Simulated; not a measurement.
# MoSe: a scan of the volume, part 2 of 4

The task, for MoSe: follow energy and moments against volume.

DFT PBE+U, scalar-relativistic, plane waves, PAW. The steps go on from the part before.

## 3. V/V0 = 0.86, start: ferromagnetic

input.yaml reads:

```yaml
crystal:
  lattice:
    - [0.0, 2.7235021977, 2.7235021977]
    - [2.7235021977, 0.0, 2.7235021977]
    - [2.7235021977, 2.7235021977, 0.0]
  atoms:
    - { symbol: Mo, position: [0.0, 0.0, 0.0], spin: 2.0 }
    - { symbol: Se, position: [0.5, 0.5, 0.5] }
basis:
  ecutwfc: 420
kpoints:
  mp_grid: { grid: [12, 12, 12] }
hamiltonian:
  xc: pbe
  hubbard: { sites: [{ species: Mo, l: d, u_eff: 4.38 }] }
scf:
  occupations: { method: gaussian, width: 0.1 }
output:
  forces: true
  stress: true
  eigenvalues: true
  populations: true
magnetization:
  spin_polarized: true
```

Command:

```
> dft run input.yaml --threads 1 --pin off --max-ram 2560MiB --backend cpu --events-out ev --progress --plain --runs-dir out
```

Log:

```text
Warning: RAYON_NUM_THREADS=1 ignored (pool sized by the plan → 1); use --threads N
Mo: projections on atomic orbitals take those of the free atom [Ar 3d10] 4s2 4p6 4d5 5s1, of charge +0.00 (hamiltonian.pseudopotentials.projection_atoms); the dataset's partial waves leave at most 6.0e-6 of an orbital's norm unspanned inside its sphere
Se: projections on atomic orbitals take those of the free atom [Ar] 3d10 4s2 4p4, of charge +0.00 (hamiltonian.pseudopotentials.projection_atoms); the dataset's partial waves leave at most 2.3e-6 of an orbital's norm unspanned inside its sphere
Engine: dft, x86_64-unknown-linux-gnu
Pseudopotentials: kind: paw
Pseudopotential: Mo, paw, valence charge 14, recommended cutoff 420 eV (normal), Mo.paw
Pseudopotential: Se, paw, valence charge 16, recommended cutoff 420 eV (normal), Se.paw
Functional definition: PBE
  parameter kappa = 0.804
  parameter beta = 0.06672455060314922
  exchange = pbe_x(kappa = kappa, mu = beta*pi^2/3)
  correlation = pbe_c(beta = beta)
Crystal: 2 atoms, lattice volume = 40.403 Å³
Basis set: ecut = 420 eV, 749 PW (Γ), exchange–correlation on 54×54×54 points (8 copies of the dense FFT grid, shifted against one another)
Bands: 20, of which v1, the nominal top of the filled ones, is band 15 counted from 1 (14 counted from 0)
Symmetry: 48 space group operations
Space group: Fm-3m (ITA 225), of the structure as read, at distance tolerance 3.4e-5 Å
Magnetic group: BNS 225.116 (UNI 1618), of the structure as read, at distance tolerance 3.4e-5 Å
k-points: 72 of 1728
Non-local potential: Mo, projectors of the file, l = 0: 3, l = 1: 2, l = 2: 2, l = 3: 1
Non-local potential: Se, projectors of the file, l = 0: 2, l = 1: 2, l = 2: 3, l = 3: 1
PAW form: soft (Blöchl's): semilocal exchange-correlation on the pseudo side does not see the compensation charge
PAW one-centre angular grid: Mo, 590 points (default); XC on 64 Gauss nodes
PAW one-centre angular grid: Se, 590 points (default); XC on 64 Gauss nodes
Initial density: superposition of atomic densities (chi_scale 0.1, normalization cell)
Starting moments: Σ|m| = 2 μB on 1 of 2 sites
Initial wavefunctions: pseudopotential atomic-orbital guess
Functional: x = pbe(κ = 0.804, μ = 0.2195149727645171), c = pbe(β = 0.06672455060314922)
SCF iter   1: F=—  HF=-10420.065527 eV  |F-HF|=—  |Δ(HF+E_count)|=         —  Δρ=4.37e-2 (↑3.58e-2 ↓4.37e-2)  dr2=1.27e0  dr2_m=3.99e-1  M=3.240 μB ∫|m|=3.255 μB  β_m=1.00  ethr=3.10e-3  ⟨swp⟩=5.4  Hψ=13034  notcnv=0
preconditioner: auto → Kerker (q_TF=auto, 2.596 Å⁻¹)  [metal: Δε(μ)=0.009 eV  Ē_g=8.900 eV  σ=0.100 eV  W_gap=0.05  n_scr=14 (ndim 8)  ℏωp=20.2 eV  f_vac=0.000  D(μ)=1.30/eV (n_scr^D=14)]
spin=Collinear: Kerker preconditioning applied to the charge; magnetization (m = ρ↑ − ρ↓) channel mixes plain (no charge-response kernel on spin).
SCF iter   2: F=—  HF=-10420.906984 eV  |F-HF|=—  |Δ(HF+E_count)|=   8.41e-1  Δρ=2.31e-2 (↑1.04e-2 ↓2.31e-2)  dr2=5.26e-1  dr2_m=4.24e-2  M=3.637 μB ∫|m|=3.707 μB  β_m=1.00  ethr=3.10e-3  ⟨swp⟩=2.0  Hψ=5163  notcnv=0  defer=91
SCF iter   3: F=—  HF=-10421.075849 eV  |F-HF|=—  |Δ(HF+E_count)|=   1.69e-1  Δρ=8.74e-3 (↑8.61e-3 ↓8.74e-3)  dr2=3.20e-2  dr2_m=1.86e-2  M=3.818 μB ∫|m|=3.938 μB  β_m=1.00  ethr=1.75e-3  ⟨swp⟩=2.5  Hψ=4754  notcnv=0  defer=91
SCF iter   4: F=—  HF=-10421.235419 eV  |F-HF|=—  |Δ(HF+E_count)|=   1.60e-1  Δρ=5.28e-3 (↑5.28e-3 ↓3.53e-3)  dr2=1.43e-2  dr2_m=3.22e-3  M=3.903 μB ∫|m|=4.053 μB  β_m=1.00  ethr=1.07e-4  ⟨swp⟩=2.6  Hψ=5140  notcnv=0  defer=91
SCF iter   5: F=—  HF=-10421.332467 eV  |F-HF|=—  |Δ(HF+E_count)|=   9.70e-2  Δρ=2.41e-3 (↑2.41e-3 ↓1.72e-3)  dr2=3.53e-3  dr2_m=7.65e-4  M=3.955 μB ∫|m|=4.121 μB  β_m=0.30  ethr=4.77e-5  ⟨swp⟩=2.2  Hψ=4950  notcnv=0  defer=91
Mixer restart at iter 5: flushing history
spin-set hold released at iteration 5 (site moments contracting): the magnetisation degrees of freedom join the quasi-Newton model from the next iteration; the mixer history was flushed
SCF iter   6: F=—  HF=-10421.390029 eV  |F-HF|=—  |Δ(HF+E_count)|=   5.76e-2  Δρ=2.69e-3 (↑2.69e-3 ↓1.85e-3)  dr2=3.46e-3  dr2_m=1.17e-3  M=3.982 μB ∫|m|=4.157 μB  β_m=0.65  ethr=1.18e-5  ⟨swp⟩=2.4  Hψ=4668  notcnv=0  defer=91
SCF iter   7: F=—  HF=-10421.459726 eV  |F-HF|=—  |Δ(HF+E_count)|=   6.97e-2  Δρ=9.89e-4 (↑8.19e-4 ↓9.89e-4)  dr2=5.43e-4  dr2_m=2.17e-4  M=4.000 μB ∫|m|=4.230 μB  β_m=0.66  ethr=1.15e-5  ⟨swp⟩=2.0  Hψ=5344  notcnv=0  defer=91
SCF iter   8: F=—  HF=-10421.460261 eV  |F-HF|=—  |Δ(HF+E_count)|=   5.35e-4  Δρ=4.75e-4 (↑4.66e-4 ↓4.75e-4)  dr2=2.27e-4  dr2_m=4.48e-5  M=4.000 μB ∫|m|=4.233 μB  β_m=0.83  ethr=1.81e-6  ⟨swp⟩=2.1  Hψ=5084  notcnv=0  defer=91
SCF iter   9: F=—  HF=-10421.460375 eV  |F-HF|=—  |Δ(HF+E_count)|=   1.14e-4  Δρ=1.28e-4 (↑1.28e-4 ↓1.20e-4)  dr2=2.75e-5  dr2_m=1.55e-6  M=4.000 μB ∫|m|=4.237 μB  β_m=0.77  ethr=7.55e-7  ⟨swp⟩=2.5  Hψ=4800  notcnv=0  defer=91
SCF iter  10: F=—  HF=-10421.460384 eV  |F-HF|=—  |Δ(HF+E_count)|=   8.86e-6  Δρ=5.73e-5 (↑5.73e-5 ↓4.91e-5)  dr2=3.72e-6  dr2_m=3.22e-7  M=4.000 μB ∫|m|=4.239 μB  β_m=0.89  ethr=9.17e-8  ⟨swp⟩=2.0  Hψ=4879  notcnv=0  defer=91
iter 11 did not close the SCF: its close was put off for a magnetic moment that had not settled (scf_convergence_deferred on its scf_iter line)
SCF iter  11: F=-10421.460389 eV  HF=-10421.460388 eV  |F-HF|=1.73e-7  |Δ(HF+E_count)|=   4.53e-6  Δρ=1.09e-5 (↑1.07e-5 ↓1.09e-5)  dr2=4.83e-8  dr2_m=2.77e-8  M=4.000 μB ∫|m|=4.239 μB  β_m=0.94  ethr=3.33e-10  ⟨swp⟩=5.4  Hψ=12676  notcnv=0
SCF iter  12: F=-10421.460389 eV  HF=-10421.460389 eV  |F-HF|=4.53e-9  |Δ(HF+E_count)|=   2.06e-7  Δρ=2.46e-6 (↑2.46e-6 ↓2.32e-6)  dr2=2.06e-9  dr2_m=1.44e-9  M=4.000 μB ∫|m|=4.239 μB  ethr=1.61e-10  ⟨swp⟩=2.5  Hψ=9892  notcnv=0
SCF 1 converged in 12 iterations: F = -10421.460389 eV  dr2 = 2.06e-9
SCF converged after 12 iterations
Magnetization: 4.0000 μB (17.0000 up, 13.0000 down)
Absolute magnetization: 4.2258 μB (∫|ρ↑−ρ↓|, with the PAW one-centre terms)
Spin contamination: 0.1060 ħ² per cell (⟨S²⟩ above its minimum at these occupations)
Per-site moments (μB) at R_I (Å): [(3.1572281449086046, 1.12344465655125), (-0.0907706415749828, 1.12344465655125)]
Free energy (F): -10421.460389 eV
Harris-Foulkes:  -10421.460389 eV  (|F-HF|=4.53e-9)
Internal energy: -10421.455620 eV  (E = F + TS)
E sigma→0 (E₀):  -10421.458004 eV
Entropy (-TS):   -0.004768 eV (-2.384 meV/atom)
Fermi energy:    14.261216 eV
--- Per-component energies (eV) ---
  E_band       = -455.421833
  E_kinetic    = 565.352617
  E_local      = -3196.768980  (includes V_loc(G=0)·N_el)
  E_nonlocal   = -446.831760
  E_hartree    = 1443.168972
  E_xc         = -288.510001
  E_vxc        = -328.213641  (∫ρ·V_xc dr)
  E_hubbard    = 1.803516  (on-site DFT+U / exact-exchange correction)
  E_vhub       = -7.271530  (the Hubbard potential's part of the band-sum identity)
  E_paw        = -5115.136878  (= ΣΔE_a)
  E_vpaw       = 71.971758  (= ΣTr[D̂ρ^β])
  E_aug_tail   = -0.000564  (compensation charges beyond the density's cutoff)
  E_ewald      = -3384.532544
  E_smearing   = -0.004768  (= −TS)
  E_closure    = 0.000000  (closes the sum)
  Σ components = -10421.460389   (vs F -10421.460389, Δ=0.00e0)
--- Forces (eV/Å), atoms counted from 1 ---
  atom   1  Mo    -0.00000000    -0.00000000     0.00000000
  atom   2  Se    -0.00000000    -0.00000000     0.00000000
  max |Σ_I F_I| component: 3.94e-30 eV/Å
--- Stress (GPa, compression-positive) ---
       14.446263       0.000000       0.000000
        0.000000      14.446263       0.000000
        0.000000       0.000000      14.446263
  P = ⅓ Tr σ = 14.4463 GPa (144.463 kbar)
--- Band table (eV; the first three rows and the last of 144) ---
  k-point 0 ↑: bands = ["-47.6253", "-34.1324", "-34.1324", "-34.1227", "-34.1227", "-34.1227", "-21.8740", "-21.8740", "-21.8740", "-0.8054", "9.5903", "9.5903", "9.5903", "11.0573", "11.0573", "12.2110", "12.2110", "12.2110", "15.5705", "21.8270"]
  k-point 1 ↑: bands = ["-47.6251", "-34.1324", "-34.1324", "-34.1227", "-34.1226", "-34.1226", "-21.8786", "-21.8744", "-21.8744", "-0.7347", "9.4027", "9.5987", "9.5987", "10.6438", "10.6438", "11.9052", "12.7998", "12.7998", "16.1349", "21.8382"]
  k-point 2 ↑: bands = ["-47.6247", "-34.1323", "-34.1323", "-34.1226", "-34.1225", "-34.1225", "-21.8909", "-21.8755", "-21.8755", "-0.5329", "8.8061", "9.4399", "9.4399", "10.3154", "10.3154", "11.5481", "13.8162", "13.8162", "17.2304", "21.5399"]
  k-point 71 ↓: bands = ["-45.3504", "-34.1448", "-34.1443", "-34.1408", "-34.1408", "-34.1405", "-19.3799", "-19.3799", "-19.3626", "0.5920", "9.5966", "9.5966", "9.8047", "16.9244", "17.0715", "17.0715", "17.5787", "18.6131", "21.9456", "22.6669"]
Occupation matrices written to <dir>
--- Löwdin populations: 2 sites ---
  site symbol       q [e]    m [muB]
     0     Mo     13.4902     4.1217
     1     Se     16.4261    -0.1732
  spilling = 0.002790 (of n_electrons = 30.000000)
```

Run time: 24 s. Hardware: 1 thread of Intel Xeon at 2.50GHz (Skylake/Cascade Lake), shared host; peak memory 0.46 GiB.

Read-out: -5210.7290 eV/atom at zero smearing, pressure 14.45 GPa and no gap on the mesh. Site moments in spheres: Mo +3.16, Se -0.09 μB; cell moment 4.00 μB. The log warns that the count of filled bands differs between k-points.

## 4. V/V0 = 0.92, start: ferromagnetic

input.yaml: that of step 3 with these lines changed.

```diff
@@ -2,5 +2,5 @@
   lattice:
-    - [0.0, 2.7235021977, 2.7235021977]
-    - [2.7235021977, 0.0, 2.7235021977]
-    - [2.7235021977, 2.7235021977, 0.0]
+    - [0.0, 2.7854210634, 2.7854210634]
+    - [2.7854210634, 0.0, 2.7854210634]
+    - [2.7854210634, 2.7854210634, 0.0]
   atoms:
```

Command:

```
> dft run input.yaml --threads 1 --pin off --max-ram 2560MiB --backend cpu --events-out ev --progress --plain --runs-dir out
```

Log:

```text
Warning: RAYON_NUM_THREADS=1 ignored (pool sized by the plan → 1); use --threads N
Mo: projections on atomic orbitals take those of the free atom [Ar 3d10] 4s2 4p6 4d5 5s1, of charge +0.00 (hamiltonian.pseudopotentials.projection_atoms); the dataset's partial waves leave at most 6.0e-6 of an orbital's norm unspanned inside its sphere
Se: projections on atomic orbitals take those of the free atom [Ar] 3d10 4s2 4p4, of charge +0.00 (hamiltonian.pseudopotentials.projection_atoms); the dataset's partial waves leave at most 2.3e-6 of an orbital's norm unspanned inside its sphere
[... 9 set-up lines as earlier in the session ...]
Crystal: 2 atoms, lattice volume = 43.222 Å³
Basis set: ecut = 420 eV, 869 PW (Γ), exchange–correlation on 54×54×54 points (8 copies of the dense FFT grid, shifted against one another)
Bands: 20, of which v1, the nominal top of the filled ones, is band 15 counted from 1 (14 counted from 0)
[... 1 set-up line as earlier in the session ...]
Space group: Fm-3m (ITA 225), of the structure as read, at distance tolerance 3.5e-5 Å
Magnetic group: BNS 225.116 (UNI 1618), of the structure as read, at distance tolerance 3.5e-5 Å
k-points: 72 of 1728
[... 6 set-up lines as earlier in the session ...]
Starting moments: Σ|m| = 2 μB on 1 of 2 sites
[... 2 set-up lines as earlier in the session ...]
SCF iter   1: F=—  HF=-10420.067941 eV  |F-HF|=—  |Δ(HF+E_count)|=         —  Δρ=4.56e-2 (↑3.43e-2 ↓4.56e-2)  dr2=1.35e0  dr2_m=4.57e-1  M=3.436 μB ∫|m|=3.450 μB  β_m=1.00  ethr=3.10e-3  ⟨swp⟩=5.4  Hψ=12916  notcnv=0
preconditioner: auto → Kerker (q_TF=auto, 2.567 Å⁻¹)  [metal: Δε(μ)=0.006 eV  Ē_g=8.546 eV  σ=0.100 eV  W_gap=0.03  n_scr=14 (ndim 8)  ℏωp=19.6 eV  f_vac=0.000  D(μ)=1.33/eV (n_scr^D=14)]
spin=Collinear: Kerker preconditioning applied to the charge; magnetization (m = ρ↑ − ρ↓) channel mixes plain (no charge-response kernel on spin).
SCF iter   2: F=—  HF=-10421.051272 eV  |F-HF|=—  |Δ(HF+E_count)|=   9.83e-1  Δρ=2.28e-2 (↑9.41e-3 ↓2.28e-2)  dr2=5.60e-1  dr2_m=4.74e-2  M=3.860 μB ∫|m|=3.943 μB  β_m=1.00  ethr=3.10e-3  ⟨swp⟩=2.0  Hψ=5181  notcnv=0  defer=91
SCF iter   3: F=—  HF=-10421.264423 eV  |F-HF|=—  |Δ(HF+E_count)|=   2.13e-1  Δρ=8.28e-3 (↑7.82e-3 ↓8.28e-3)  dr2=3.67e-2  dr2_m=1.60e-2  M=3.986 μB ∫|m|=4.159 μB  β_m=1.00  ethr=1.87e-3  ⟨swp⟩=2.5  Hψ=4705  notcnv=0  defer=91
SCF iter   4: F=—  HF=-10421.440579 eV  |F-HF|=—  |Δ(HF+E_count)|=   1.76e-1  Δρ=4.36e-3 (↑4.36e-3 ↓3.11e-3)  dr2=1.30e-2  dr2_m=1.60e-3  M=4.000 μB ∫|m|=4.231 μB  β_m=1.00  ethr=1.22e-4  ⟨swp⟩=2.3  Hψ=4573  notcnv=0  defer=91
SCF iter   5: F=—  HF=-10421.537528 eV  |F-HF|=—  |Δ(HF+E_count)|=   9.69e-2  Δρ=1.31e-3 (↑1.31e-3 ↓1.04e-3)  dr2=1.39e-3  dr2_m=2.09e-4  M=4.000 μB ∫|m|=4.262 μB  β_m=0.30  ethr=4.32e-5  ⟨swp⟩=2.5  Hψ=5525  notcnv=0  defer=91
Mixer restart at iter 5: flushing history
spin-set hold released at iteration 5 (site moments contracting): the magnetisation degrees of freedom join the quasi-Newton model from the next iteration; the mixer history was flushed
SCF iter   6: F=—  HF=-10421.588528 eV  |F-HF|=—  |Δ(HF+E_count)|=   5.10e-2  Δρ=1.35e-3 (↑1.35e-3 ↓9.89e-4)  dr2=1.12e-3  dr2_m=3.02e-4  M=4.000 μB ∫|m|=4.278 μB  β_m=0.65  ethr=4.63e-6  ⟨swp⟩=2.1  Hψ=4495  notcnv=0  defer=91
SCF iter   7: F=—  HF=-10421.643217 eV  |F-HF|=—  |Δ(HF+E_count)|=   5.47e-2  Δρ=7.29e-4 (↑7.29e-4 ↓6.32e-4)  dr2=3.30e-4  dr2_m=1.34e-4  M=4.000 μB ∫|m|=4.326 μB  β_m=0.71  ethr=3.73e-6  ⟨swp⟩=2.0  Hψ=5187  notcnv=0  defer=91
SCF iter   8: F=—  HF=-10421.643422 eV  |F-HF|=—  |Δ(HF+E_count)|=   2.05e-4  Δρ=3.46e-4 (↑3.46e-4 ↓2.78e-4)  dr2=9.76e-5  dr2_m=2.40e-5  M=4.000 μB ∫|m|=4.333 μB  β_m=0.83  ethr=1.10e-6  ⟨swp⟩=2.0  Hψ=5129  notcnv=0  defer=91
SCF iter   9: F=—  HF=-10421.643483 eV  |F-HF|=—  |Δ(HF+E_count)|=   6.15e-5  Δρ=7.33e-5 (↑7.24e-5 ↓7.33e-5)  dr2=9.78e-6  dr2_m=4.70e-7  M=4.000 μB ∫|m|=4.337 μB  β_m=0.91  ethr=3.25e-7  ⟨swp⟩=2.2  Hψ=4868  notcnv=0  defer=91
SCF iter  10: F=—  HF=-10421.643489 eV  |F-HF|=—  |Δ(HF+E_count)|=   5.42e-6  Δρ=2.59e-5 (↑2.59e-5 ↓2.57e-5)  dr2=1.21e-6  dr2_m=3.74e-8  M=4.000 μB ∫|m|=4.338 μB  β_m=0.96  ethr=3.26e-8  ⟨swp⟩=2.5  Hψ=4046  notcnv=0  defer=91
SCF iter  11: F=-10421.643490 eV  HF=-10421.643490 eV  |F-HF|=7.26e-8  |Δ(HF+E_count)|=   1.47e-6  Δρ=6.49e-6 (↑6.14e-6 ↓6.49e-6)  dr2=3.92e-8  dr2_m=7.08e-9  M=4.000 μB ∫|m|=4.338 μB  ethr=3.33e-10  ⟨swp⟩=5.2  Hψ=11326  notcnv=0
SCF 1 converged in 11 iterations: F = -10421.643490 eV  dr2 = 3.92e-8
SCF converged after 11 iterations
Magnetization: 4.0000 μB (17.0000 up, 13.0000 down)
Absolute magnetization: 4.3240 μB (∫|ρ↑−ρ↓|, with the PAW one-centre terms)
Spin contamination: 0.1297 ħ² per cell (⟨S²⟩ above its minimum at these occupations)
Per-site moments (μB) at R_I (Å): [(3.2596746946965203, 1.1489861886525), (-0.14277587608230233, 1.1489861886525)]
Free energy (F): -10421.643490 eV
Harris-Foulkes:  -10421.643490 eV  (|F-HF|=7.26e-8)
Internal energy: -10421.639499 eV  (E = F + TS)
E sigma→0 (E₀):  -10421.641494 eV
Entropy (-TS):   -0.003991 eV (-1.996 meV/atom)
Fermi energy:    12.877487 eV
--- Per-component energies (eV) ---
  E_band       = -488.471275
  E_kinetic    = 562.473450
  E_local      = -3312.467107  (includes V_loc(G=0)·N_el)
  E_nonlocal   = -446.823173
  E_hartree    = 1485.282516
  E_xc         = -287.327560
  E_vxc        = -326.613319  (∫ρ·V_xc dr)
  E_hubbard    = 1.693767  (on-site DFT+U / exact-exchange correction)
  E_vhub       = -7.404925  (the Hubbard potential's part of the band-sum identity)
  E_paw        = -5115.175200  (= ΣΔE_a)
  E_vpaw       = 71.803239  (= ΣTr[D̂ρ^β])
  E_aug_tail   = -0.000538  (compensation charges beyond the density's cutoff)
  E_ewald      = -3309.295654
  E_smearing   = -0.003991  (= −TS)
  E_closure    = 0.000000  (closes the sum)
  Σ components = -10421.643490   (vs F -10421.643490, Δ=0.00e0)
--- Forces (eV/Å), atoms counted from 1 ---
  atom   1  Mo    -0.00000000    -0.00000000    -0.00000000
  atom   2  Se    -0.00000000     0.00000000    -0.00000000
  max |Σ_I F_I| component: 3.62e-30 eV/Å
--- Stress (GPa, compression-positive) ---
        6.809247       0.000000       0.000000
       -0.000000       6.809247       0.000000
        0.000000      -0.000000       6.809247
  P = ⅓ Tr σ = 6.8092 GPa (68.092 kbar)
--- Band table (eV; the first three rows and the last of 144) ---
  k-point 0 ↑: bands = ["-48.8528", "-35.2393", "-35.2393", "-35.2316", "-35.2316", "-35.2316", "-23.0905", "-23.0905", "-23.0905", "-1.5844", "8.5555", "8.5555", "8.5555", "9.9510", "9.9510", "11.0905", "11.0905", "11.0905", "13.9443", "20.7224"]
  k-point 1 ↑: bands = ["-48.8526", "-35.2393", "-35.2393", "-35.2315", "-35.2315", "-35.2315", "-23.0938", "-23.0908", "-23.0908", "-1.5224", "8.3924", "8.5651", "8.5651", "9.5807", "9.5807", "10.7563", "11.6155", "11.6155", "14.5121", "20.6733"]
  k-point 2 ↑: bands = ["-48.8524", "-35.2393", "-35.2393", "-35.2315", "-35.2314", "-35.2314", "-23.1027", "-23.0917", "-23.0917", "-1.3461", "7.8555", "8.4427", "8.4427", "9.2517", "9.2517", "10.3697", "12.5394", "12.5394", "15.5892", "20.2204"]
  k-point 71 ↓: bands = ["-46.5502", "-35.2600", "-35.2597", "-35.2571", "-35.2571", "-35.2569", "-20.5516", "-20.5516", "-20.5389", "-0.4235", "8.6399", "8.6399", "8.8651", "15.7591", "16.0021", "16.0021", "16.3694", "17.4085", "20.2294", "21.0551"]
Occupation matrices written to <dir>
--- Löwdin populations: 2 sites ---
  site symbol       q [e]    m [muB]
     0     Mo     13.4580     4.1919
     1     Se     16.4622    -0.2380
  spilling = 0.002661 (of n_electrons = 30.000000)
```

Run time: 24 s. Hardware: 1 thread of Intel Xeon at 2.50GHz (Skylake/Cascade Lake), shared host; peak memory 0.47 GiB.

This run gives -5210.8207 eV/atom at zero smearing, pressure 6.81 GPa and no gap on the mesh. Site moments in spheres: Mo +3.26, Se -0.14 μB; cell moment 4.00 μB. The log warns that the count of filled bands differs between k-points.

(Part 2 of 4 ends here.)
